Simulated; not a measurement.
A first try at the interaction energy of a dimer with the counterpoise correction of CH3BO, SMILES BC=O, using the program, Python API.

Script `ch3bo.py`:
```python
"""Interaction energy of two CH3BO molecules, with the counterpoise correction."""

import dft as az

FIRST = [
    ("B", (-0.4505, 0.0298, -0.5853)),
    ("C", (0.4801, -0.1047, 0.602)),
    ("O", (0.6283, 0.8156, 1.3746)),
    ("H", (-0.5942, -0.8036, -1.3599)),
    ("H", (-1.0735, 1.0875, -0.7683)),
    ("H", (1.0098, -1.0245, 0.7369)),
]
SECOND = [
    ("B", (1.0227, -3.1052, -2.5708)),
    ("C", (-0.4259, -2.9387, -2.1613)),
    ("O", (-0.7296, -2.8631, -0.9918)),
    ("H", (1.3508, -3.2151, -3.6642)),
    ("H", (1.9099, -3.1585, -1.7045)),
    ("H", (-1.1737, -2.8995, -2.9256)),
]

def energy(atoms, ghosts=()):
    molecule = az.Crystal.molecule()
    for symbol, xyz in atoms:
        molecule = molecule.atom(symbol, xyz)
    calc = (
        molecule
        .basis(gaussian="cc-pVDZ")
        .correlation("MP2")
    )
    deck = calc.input()
    if ghosts:
        deck = deck.set(az.key.basis.gaussian.ghost_atoms, [{"symbol": s, "position_ang": list(xyz)} for s, xyz in ghosts])
    return az.Session.from_dict(deck).plan().execute().report["free_energy_ev"]

# monomers in their own basis and in the basis of the dimer
both = energy(FIRST + SECOND)
alone = energy(FIRST) + energy(SECOND)
ghosted = energy(FIRST, SECOND) + energy(SECOND, FIRST)
print(f"dimer {both:.6f} eV")
print(f"interaction, uncorrected   {(both - alone):8.3f} eV")
print(f"interaction, counterpoise  {(both - ghosted):8.3f} eV")
print(f"basis-set superposition    {(alone - ghosted):8.3f} eV")
```

```console
$ python ch3bo.py
Traceback (most recent call last):
  File "ch3bo.py", line 37, in <module>
    both = energy(FIRST + SECOND)
  File "ch3bo.py", line 28, in energy
    .basis(gaussian="cc-pVDZ")
     ^^^^^
AttributeError: 'Crystal' object has no attribute 'basis'
```

Find the fault and give the corrected script.

The fault: settings are called on the crystal, without .calculation(). Mended:

```diff
--- before
+++ after
@@ -26,3 +26,3 @@
     calc = (
-        molecule
+        molecule.calculation()
         .basis(gaussian="cc-pVDZ")
```

After the fix:

`python ch3bo.py` gives:
```text
dimer -7591.657893 eV
interaction, uncorrected      0.212 eV
interaction, counterpoise     0.299 eV
basis-set superposition       0.087 eV
```

Reading the output:
- Total energies depend on the basis set; only differences at equal settings carry meaning.
- The dimer is a generated trial pose of unrelaxed monomers, not a minimum, so the figure is no binding energy, and the basis set is small.
- Finished in 6.8 s on 1 thread of Arm Neoverse V1, on a shared host, peak memory 0.25 GiB.

(Lines on the test bed's own set-up are left out of the output.)
